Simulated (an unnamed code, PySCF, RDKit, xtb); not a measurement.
# Which structure has the formula [AlSi2NH7]+?, part 2 of 3

Only the formula [AlSi2NH7]+ is given (charge +1). Aim: find the structure of lowest free energy at 298.15 K, then its properties.

xtb, the unnamed code and PySCF; isolated molecules. The steps go on from the part before.

### Step 6. Third filter: density-functional geometries

6 candidates are relaxed at PBE0-D3(BJ)/pcseg-1 (chosen among the lowest in one piece). The first, c821a:

File input.yaml:

```yaml
crystal:
  periodic: [false, false, false]
  atoms:
    - {symbol: Al, position_ang: [0.121083, 0.486370, -1.844973]}
    - {symbol: "N", position_ang: [-0.725762, -1.017100, -2.180218]}
    - {symbol: Si, position_ang: [-0.892438, -2.661610, -1.417189]}
    - {symbol: Si, position_ang: [1.292121, 2.565557, -1.353269]}
    - {symbol: H, position_ang: [-0.381218, -3.608776, -2.404800]}
    - {symbol: H, position_ang: [-0.048600, -2.517385, -0.226303]}
    - {symbol: H, position_ang: [-2.316979, -2.817405, -1.131305]}
    - {symbol: H, position_ang: [-1.298486, -1.017197, -3.028371]}
    - {symbol: H, position_ang: [2.543893, 2.192051, -0.655302]}
    - {symbol: H, position_ang: [0.392851, 3.370971, -0.495585]}
    - {symbol: H, position_ang: [1.545304, 3.215949, -2.659655]}
basis:
  gaussian:
    orbitals: pcseg-1.json
total_charge: 1
hamiltonian:
  xc: {name: PBE0}
  dispersion: d3bj
scf:
  lower_state_search: "off"
relax:
  f_tol: 0.003
```

The basis set pcseg-1 is read from a file made from the Basis Set Exchange's data (not shown).

Launch:

```sh
$ dft run input.yaml --threads 2 --pin off --max-ram 4350MiB --events-out events.jsonl --progress --plain --runs-dir runs
```

What it wrote (excerpt; [...] marks lines left out):

```text
Warning: RAYON_NUM_THREADS=2 ignored (pool sized by the plan → 2); use --threads N
[...]
Functional definition: PBE0
  name "PBE0"
[...]
1078 factors; integrals over basis functions are off by at most 2.3e-4 eV
[...]
mean field -23936.85321718 eV, -879.6631307494 hartree, gradient 1.9e-6 eV, S^2 0.000000; 0 other end points of the search recorded, 0 dependent functions left out
[...]
Atom 7 at    -1.333962    -1.137528    -3.675769 Å, force    -0.000186    -0.000920     0.000319 eV/Å
Atom 8 at     2.623974     1.730655    -0.924297 Å, force     0.000207    -0.000278    -0.000009 eV/Å
Atom 9 at     0.521887     2.675335    -0.005273 Å, force    -0.000302     0.000009     0.000251 eV/Å
Atom 10 at     1.142884     3.101477    -2.372021 Å, force     0.000008     0.000312    -0.000245 eV/Å
Dipole moment:    -0.068840    -0.076634    -0.078655 e Å
Checks for a lower state left out: stability, starts, cluster_reference, orbital_swaps, neighbouring_geometries, increment
```

It took 61 s on 2 threads of Intel Xeon 6975P-C (Granite Rapids), shared host.

Energy change by step (eV): 0.0000, -0.0647, -0.0745, -0.0812, -0.0875, -0.0949, -0.1002, -0.1003, -0.1090, -0.1222, -0.1640, -0.2252, -0.1997, -0.2523, -0.2553, -0.2663, -0.2667, -0.2669, -0.2669, -0.2670, -0.2672, -0.2673, -0.2673, -0.2675, -0.2654, -0.1775, -0.2676, -0.2677, -0.2676, -0.2679.

After the run. Bond lengths: Al1–N2 1.764 Å, N2–Si3 1.741 Å, Al1–Si4 2.450 Å, Si3–H5 1.480 Å, Si3–H6 1.592 Å, Si3–H7 1.480 Å, N2–H8 1.015 Å, Si4–H9 1.485 Å, Si4–H10 1.485 Å, Si4–H11 1.485 Å. Some angles: Al1–N2–Si3 96.3°, N2–Al1–Si4 164.8°, Al1–N2–H8 136.9°, Si3–N2–H8 126.8°, N2–Si3–H5 117.7°, N2–Si3–H6 89.2°, N2–Si3–H7 117.7°, Al1–Si4–H9 105.1°, Al1–Si4–H10 105.1°, Al1–Si4–H11 105.3°.

### Step 7. Ranking at PBE0-D3(BJ)/pcseg-1

```
 label     spin  r2SCAN-D4/def2-SVP (kcal/mol)  PBE0-D3(BJ)/pcseg-1, relaxed (kcal/mol)   time                                       note
 c821a  singlet                            0.0                                      0.0   61 s  rearranged to [SiH3][Al]1[H][SiH2][NH]1 ‡
 c923a  singlet                            7.4                                      8.8   22 s                                           
 c375a  singlet                            7.7                                      9.2   13 s                                           
 c615a  singlet                            5.9                                     10.0   36 s                                           
c415ar  singlet                            6.2                                     11.0  9.9 s                                           
 c883b  singlet                           10.3                                     13.8   13 s
```

‡ marks the bonded skeleton alone, with all bonds drawn single: no Lewis structure was assigned that passes a check against the bond lengths.

c821a: Bond lengths: Al1–N2 1.764 Å, N2–Si3 1.741 Å, Al1–Si4 2.450 Å, Si3–H5 1.480 Å, Si3–H6 1.592 Å, Si3–H7 1.480 Å, N2–H8 1.015 Å, Si4–H9 1.485 Å, Si4–H10 1.485 Å, Si4–H11 1.485 Å. Some angles: Al1–N2–Si3 96.3°, N2–Al1–Si4 164.8°, Al1–N2–H8 136.9°, Si3–N2–H8 126.8°, N2–Si3–H5 117.7°, N2–Si3–H6 89.2°, N2–Si3–H7 117.7°, Al1–Si4–H9 105.1°, Al1–Si4–H10 105.1°, Al1–Si4–H11 105.3°.

c923a: Bond lengths: Al1–N2 1.892 Å, N2–Si3 1.663 Å, Si3–Si4 2.359 Å, Al1–H5 1.566 Å, N2–H6 1.023 Å, Si3–H7 1.484 Å, Al1–H8 1.570 Å, Si4–H9 1.486 Å, Si4–H10 1.486 Å, Si4–H11 1.484 Å. Some angles: Al1–N2–Si3 128.3°, N2–Si3–Si4 123.7°, Al1–N2–H6 115.8°, Si3–N2–H6 116.0°, N2–Al1–H5 113.2°, N2–Al1–H8 110.2°, N2–Si3–H7 111.6°, Si4–Si3–H7 124.8°, Si3–Si4–H9 104.5°, Si3–Si4–H10 104.5°.

c375a: Bond lengths: Al1–N2 1.883 Å, N2–Si3 1.665 Å, Si3–Si4 2.364 Å, Al1–H5 1.574 Å, Al1–H6 1.565 Å, N2–H7 1.024 Å, Si3–H8 1.487 Å, Si4–H9 1.485 Å, Si4–H10 1.485 Å, Si4–H11 1.484 Å. Some angles: Al1–N2–Si3 128.3°, N2–Si3–Si4 121.6°, Al1–N2–H7 116.4°, Si3–N2–H7 115.3°, N2–Al1–H5 109.1°, N2–Al1–H6 114.9°, N2–Si3–H8 113.7°, Si4–Si3–H8 124.6°, Si3–Si4–H9 105.2°, Si3–Si4–H10 105.2°.

c615a: Bond lengths: Al1–N2 1.906 Å, N2–Si3 1.648 Å, N2–Si4 1.832 Å, Al1–H5 1.570 Å, Al1–H6 1.566 Å, Si3–H7 1.479 Å, Si3–H8 1.478 Å, Si4–H9 1.482 Å, Si4–H10 1.482 Å, Si4–H11 1.485 Å. Some angles: Al1–N2–Si3 121.5°, Al1–N2–Si4 116.0°, Si3–N2–Si4 122.6°, N2–Al1–H5 111.3°, N2–Al1–H6 111.9°, N2–Si3–H7 120.4°, N2–Si3–H8 119.1°, N2–Si4–H9 106.2°, N2–Si4–H10 106.2°, N2–Si4–H11 106.0°.

### Step 8. Harmonic analysis of the finalists

The lowest few in one piece go on as finalists (c615a, c415ar, c883b drop out). Harmonic vibrations at PBE0-D3(BJ)/pcseg-1 test each finalist and give the zero-point energy and the thermal terms. The first, c821a:

File input.yaml:

```yaml
crystal:
  periodic: [false, false, false]
  atoms:
    - {symbol: Al, position_ang: [0.033399, 0.158273, -1.884214]}
    - {symbol: "N", position_ang: [-0.897320, -1.055954, -2.763270]}
    - {symbol: Si, position_ang: [-0.883298, -2.255975, -1.501905]}
    - {symbol: Si, position_ang: [1.237813, 2.181824, -1.209534]}
    - {symbol: H, position_ang: [-0.029397, -3.448930, -1.697813]}
    - {symbol: H, position_ang: [-0.037575, -1.259558, -0.593079]}
    - {symbol: H, position_ang: [-2.146635, -2.498195, -0.769797]}
    - {symbol: H, position_ang: [-1.333962, -1.137528, -3.675769]}
    - {symbol: H, position_ang: [2.623974, 1.730655, -0.924297]}
    - {symbol: H, position_ang: [0.521887, 2.675335, -0.005273]}
    - {symbol: H, position_ang: [1.142884, 3.101477, -2.372021]}
basis:
  gaussian:
    orbitals: pcseg-1.json
scf:
  lower_state_search: off
total_charge: 1
phonons: {}
hamiltonian:
  xc: {name: PBE0}
  dispersion: d3bj
```

The basis set pcseg-1 is read from a file made from the Basis Set Exchange's data (not shown).

Launch:

```sh
$ dft run input.yaml --threads 2 --pin off --max-ram 4350MiB --events-out events.jsonl --progress --plain --runs-dir runs
```

What it wrote (excerpt; [...] marks lines left out):

```text
Warning: RAYON_NUM_THREADS=2 ignored (pool sized by the plan → 2); use --threads N
[... 2 set-up lines as earlier in the session ...]
[...]
1079 factors; integrals over basis functions are off by at most 3.1e-4 eV
[...]
mean field -23937.12751927 eV, -879.6732111655 hartree, gradient 2.1e-6 eV, S^2 0.000000; 0 other end points of the search recorded, 0 dependent functions left out
[...]
Atom 10 at     1.142884     3.101477    -2.372021 Å, force     0.000011     0.000352    -0.000244 eV/Å
Dipole moment:    -0.068840    -0.076634    -0.078654 e Å
Vibrations: 29.68 83.42 95.66 262.23 328.35 397.11 480.81 486.42 570.44 672.35 690.60 801.09 825.95 880.83 891.26 914.16 916.52 974.01 1017.55 1229.66 1804.51 2274.50 2305.36 2306.16 2310.81 2335.60 3633.48 cm⁻¹, zero-point energy 1.829917 eV
Checks for a lower state left out: stability, starts, cluster_reference, orbital_swaps, neighbouring_geometries, increment
```

Wall time 70 s (2 threads of Intel Xeon 6975P-C (Granite Rapids), shared host).

### Step 9. Thermal terms of the finalists

At 298.15 K and 1 atm, ideal gas, rigid rotor and harmonic oscillator:

```
label                       SMILES     spin  point group  lowest mode (cm⁻¹)  zero-point (kcal/mol)  G − E (kcal/mol)
c821a  [SiH3][Al]1[H][SiH2][NH]1 ‡  singlet           Cs                  30                   42.2              21.4
c923a      [AlH2][NH][SiH][SiH3] ‡  singlet           Cs                  53                   40.3              19.5
c375a    [AlH2]/[NH+]=[SiH]\[SiH3]  singlet           Cs                  92                   40.4              20.0
```

‡ marks the bonded skeleton alone, with all bonds drawn single: no Lewis structure was assigned that passes a check against the bond lengths.

### Step 10. Energies at the top level

Each finalist gets a single point at CCSD(T)/def2-SVP + MP2/def2-TZVPP - MP2/def2-SVP.

c821a, CCSD(T)/def2-SVP:

input.yaml: that of step 8 with these lines changed.

```diff
@@ -1 +1,3 @@
+basis:
+  gaussian: {orbitals: def2-SVP}
 crystal:
@@ -14,11 +16,3 @@
     - {symbol: H, position_ang: [1.142884, 3.101477, -2.372021]}
-basis:
-  gaussian:
-    orbitals: pcseg-1.json
-scf:
-  lower_state_search: off
 total_charge: 1
-phonons: {}
-hamiltonian:
-  xc: {name: PBE0}
-  dispersion: d3bj
+correlation: {method: ccsd_t, frozen_orbitals: {Al: 5, H: 0, "N": 1, Si: 5}}
```

Launch:

```sh
$ dft run input.yaml --threads 2 --pin off --max-ram 4350MiB --events-out events.jsonl --progress --plain --runs-dir runs
```

What it wrote (excerpt; [...] marks lines left out):

```text
Warning: RAYON_NUM_THREADS=2 ignored (pool sized by the plan → 2); use --threads N
Functional definition: HF
  name "HF"
[...]
996 factors; integrals over basis functions are off by at most 1.3e-3 eV
[...]
mean field -23886.34412766 eV, -877.8069559459 hartree, gradient 1.3e-6 eV, S^2 0.000000; 0 other end points of the search recorded, 0 dependent functions left out
16 core orbitals not correlated: weight in the atoms' cores, before any rotation towards them, 1.000 or more for the frozen orbitals, at most 0.000 for the correlated occupied ones
reference -23886.34412766 eV, -877.8069559459 hartree; 11, 11 occupied and 76, 76 virtual orbitals, 996 factors
second order -11.39684869 eV of doubles, -0.00000000 eV of singles
cycle   1  -12.44775636 eV  change    -1.1e0 eV  update   9.9e-2
[...]
cycle   9  -13.00645707 eV  change   -1.8e-5 eV  update   2.5e-5
perturbative correction -0.37396207 eV, -0.0137428526 hartree
Total energy: -23899.72454680 eV, -878.2986772798 hartree
```

It took 2.6 s on 2 threads of Intel Xeon 6975P-C (Granite Rapids), shared host.

### Step 11. c821a at MP2/def2-TZVPP

input.yaml: that of step 10 with these lines changed.

```diff
@@ -1,3 +1 @@
-basis:
-  gaussian: {orbitals: def2-SVP}
 crystal:
@@ -6,3 +4,3 @@
     - {symbol: Al, position_ang: [0.033399, 0.158273, -1.884214]}
-    - {symbol: "N", position_ang: [-0.897320, -1.055954, -2.763270]}
+    - {symbol: N, position_ang: [-0.897320, -1.055954, -2.763270]}
     - {symbol: Si, position_ang: [-0.883298, -2.255975, -1.501905]}
@@ -16,3 +14,5 @@
     - {symbol: H, position_ang: [1.142884, 3.101477, -2.372021]}
+basis:
+  gaussian: {orbitals: def2-TZVPP}
 total_charge: 1
-correlation: {method: ccsd_t, frozen_orbitals: {Al: 5, H: 0, "N": 1, Si: 5}}
+correlation: {method: mp2, frozen_orbitals: {Al: 5, H: 0, "N": 1, Si: 5}}
```

Launch:

```sh
$ dft run input.yaml --threads 2 --pin off --max-ram 4350MiB --events-out events.jsonl --progress --plain --runs-dir runs
```

What it wrote (excerpt; [...] marks lines left out):

```text
Warning: RAYON_NUM_THREADS=2 ignored (pool sized by the plan → 2); use --threads N
[... 2 set-up lines as earlier in the session ...]
[...]
1463 factors; integrals over basis functions are off by at most 8.0e-4 eV
[...]
mean field -23896.23441026 eV, -878.1704171276 hartree, gradient 1.5e-6 eV, S^2 0.000000; 0 other end points of the search recorded, 0 dependent functions left out
16 core orbitals not correlated: weight in the atoms' cores, before any rotation towards them, 1.000 or more for the frozen orbitals, at most 0.000 for the correlated occupied ones
reference -23896.23441026 eV, -878.1704171276 hartree; 11, 11 occupied and 228, 228 virtual orbitals, 1463 factors
second order -14.10352159 eV of doubles, -0.00000000 eV of singles
Total energy: -23910.33793185 eV, -878.6887119863 hartree
```

Wall time 3.6 s (2 threads of Intel Xeon 6975P-C (Granite Rapids), shared host); peak memory 0.59 GiB.

### Step 12. c923a at CCSD(T)/def2-SVP

File input.yaml:

```yaml
crystal:
  periodic: [false, false, false]
  atoms:
    - {symbol: Al, position_ang: [0.535180, -1.991472, -1.781020]}
    - {symbol: N, position_ang: [-0.714276, -0.683327, -1.225986]}
    - {symbol: Si, position_ang: [-0.538851, 0.970579, -1.218190]}
    - {symbol: Si, position_ang: [-2.215650, 2.460368, -0.486197]}
    - {symbol: H, position_ang: [-0.001546, -3.455651, -1.637373]}
    - {symbol: H, position_ang: [-1.611595, -1.039967, -0.887899]}
    - {symbol: H, position_ang: [0.794427, 1.380056, -1.726044]}
    - {symbol: H, position_ang: [1.858918, -1.304077, -2.272056]}
    - {symbol: H, position_ang: [-1.586545, 3.205989, 0.634122]}
    - {symbol: H, position_ang: [-2.498261, 3.311744, -1.670315]}
    - {symbol: H, position_ang: [-3.353286, 1.599991, -0.075615]}
basis:
  gaussian: {orbitals: def2-SVP}
correlation: {method: ccsd_t, frozen_orbitals: {Al: 5, H: 0, "N": 1, Si: 5}}
total_charge: 1
```

Launch:

```sh
$ dft run input.yaml --threads 2 --pin off --max-ram 4350MiB --events-out events.jsonl --progress --plain --runs-dir runs
```

What it wrote (excerpt; [...] marks lines left out):

```text
Warning: RAYON_NUM_THREADS=2 ignored (pool sized by the plan → 2); use --threads N
[... 2 set-up lines as earlier in the session ...]
[...]
996 factors; integrals over basis functions are off by at most 1.1e-3 eV
[...]
mean field -23886.16656511 eV, -877.8004306426 hartree, gradient 1.7e-6 eV, S^2 0.000000; 0 other end points of the search recorded, 0 dependent functions left out
16 core orbitals not correlated: weight in the atoms' cores, before any rotation towards them, 1.000 or more for the frozen orbitals, at most 0.000 for the correlated occupied ones
reference -23886.16656511 eV, -877.8004306426 hartree; 11, 11 occupied and 76, 76 virtual orbitals, 996 factors
second order -11.24467374 eV of doubles, -0.00000000 eV of singles
cycle   1  -12.27604324 eV  change    -1.0e0 eV  update   1.0e-1
[...]
cycle  10  -12.86635841 eV  change    1.3e-5 eV  update   1.3e-5
perturbative correction -0.37037119 eV, -0.0136108901 hartree
Total energy: -23899.40329471 eV, -878.2868714832 hartree
```

Run time: 2.9 s. Hardware: 2 threads of Intel Xeon 6975P-C (Granite Rapids), shared host.

### Step 13. Free energies and the winner

Energies in kcal/mol from c821a; G adds the thermal terms to the CCSD(T)/def2-SVP + MP2/def2-TZVPP - MP2/def2-SVP energy.

```
label                       SMILES     spin  PBE0-D3(BJ)/pcseg-1  HF/def2-SVP  MP2/def2-SVP  CCSD(T)/def2-SVP + MP2/def2-TZVPP - MP2/def2-SVP    G  share at equilibrium     T1
c821a  [SiH3][Al]1[H][SiH2][NH]1 ‡  singlet                  0.0          0.0           0.0                                               0.0  0.0               100.0 %  0.015
c923a      [AlH2][NH][SiH][SiH3] ‡  singlet                  8.8          4.1           7.6                                               9.7  7.8               < 0.1 %  0.016
c375a    [AlH2]/[NH+]=[SiH]\[SiH3]  singlet                  9.2          4.3           7.7                                              10.0  8.6               < 0.1 %  0.016
```

‡ marks the bonded skeleton alone, with all bonds drawn single: no Lewis structure was assigned that passes a check against the bond lengths.

Some angles: Al1–N2–Si3 96.3°, N2–Al1–Si4 164.8°, Al1–N2–H8 136.9°, Si3–N2–H8 126.8°, N2–Si3–H5 117.7°, N2–Si3–H6 89.2°, N2–Si3–H7 117.7°, Al1–Si4–H9 105.1°, Al1–Si4–H10 105.1°, Al1–Si4–H11 105.3°.

```xyz
11

Al    0.0334    0.1583   -1.8842
N    -0.8973   -1.0560   -2.7633
Si   -0.8833   -2.2560   -1.5019
Si    1.2378    2.1818   -1.2095
H    -0.0294   -3.4489   -1.6978
H    -0.0376   -1.2596   -0.5931
H    -2.1466   -2.4982   -0.7698
H    -1.3340   -1.1375   -3.6758
H     2.6240    1.7307   -0.9243
H     0.5219    2.6753   -0.0053
H     1.1429    3.1015   -2.3720
```

‡ marks the bonded skeleton alone, with all bonds drawn single: no Lewis structure was assigned that passes a check against the bond lengths.

(Continued in part 3 of 3.)
